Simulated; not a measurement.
# CaPb: a line through an energy map

Method: DFT PBE, scalar-relativistic, plane waves, PAW.

**1. The system as given**

The structure is tetragonal, space group P4/mmm (No. 123). The conventional cell has a = 3.601 Å, b = 3.601 Å, c = 4.660 Å, α = 90.00°, β = 90.00°, γ = 90.00°. Ca (site symmetry 4/mmm) has 8 Pb at 3.45 Å and 4 Ca at 3.60 Å as nearest neighbours. Pb (site symmetry 4/mmm) has 8 Ca at 3.45 Å and 4 Pb at 3.60 Å as nearest neighbours.

Structure file:

```cif
data_structure
_symmetry_space_group_name_H-M 'P4/mmm'
_symmetry_Int_Tables_number 123
_cell_length_a 3.6008
_cell_length_b 3.6008
_cell_length_c 4.6602
_cell_angle_alpha 90.000
_cell_angle_beta 90.000
_cell_angle_gamma 90.000
_cell_volume 60.42
loop_
_atom_site_label
_atom_site_type_symbol
_atom_site_symmetry_multiplicity
_atom_site_Wyckoff_symbol
_atom_site_fract_x
_atom_site_fract_y
_atom_site_fract_z
_atom_site_occupancy
Ca1 Ca 1 a 0.00000 0.00000 0.00000 1
Pb1 Pb 1 d 0.50000 0.50000 0.50000 1
```

It goes back to a database entry, which need not be the stable form.

This cell was relaxed beforehand with the same method: volume 30.21 Å³/atom, gap on the mesh none (metal).

**2. The scan**

The energy is mapped over a normal mode and a strain (zone-centre modes of the cell shown) (x along [1 0 0], y along [0 1 0], z along [0 0 1] of the conventional cell).

- amplitude of mode 4 (114 cm⁻¹), largest displacement in the unstrained cell: 9 values from −0.514 to 0.514 Å
- equal normal strain along x, y and z: 7 values from −2.50 to 2.50 %

Nothing else is relaxed (the pattern is fixed in fractional coordinates). Energies count from the relaxed high-symmetry cell. Points are written as (first, second).

The modes come from a phonon run on the reference cell, made beforehand.

The patterns, per unit of each coordinate (Å):

```csv
atom,x1,y1,z1
Ca1,1.000,0.000,0.000
Pb2,-0.193,0.000,0.000
```

**3. Point (0.000 Å, −1.67 %)**

The input, input.yaml:

```yaml
crystal:
  lattice:
    - [3.5406253634, 0.0, 0.0]
    - [0.0, 3.5406253634, 0.0]
    - [0.0, 0.0, 4.582327554]
  atoms:
    - { symbol: Ca, position: [0.0, 0.0, 0.0] }
    - { symbol: Pb, position: [0.5, 0.5, 0.5] }
basis:
  ecutwfc: 420
kpoints:
  mp_grid: { grid: [12, 12, 10] }
hamiltonian:
  xc: pbe
scf:
  occupations: { method: gaussian, width: 0.15 }
output:
  forces: true
  stress: true
  eigenvalues: true
```

The run is started by

```
dft run input.yaml --threads 1 --pin off --max-ram 2048MiB --backend cpu --events-out ev --progress --plain --runs-dir out
```

Q: Estimate wall time and peak memory on 1 thread of Arm Neoverse V2, shared host.

About 5.5 s, with a peak of 0.4 GiB.
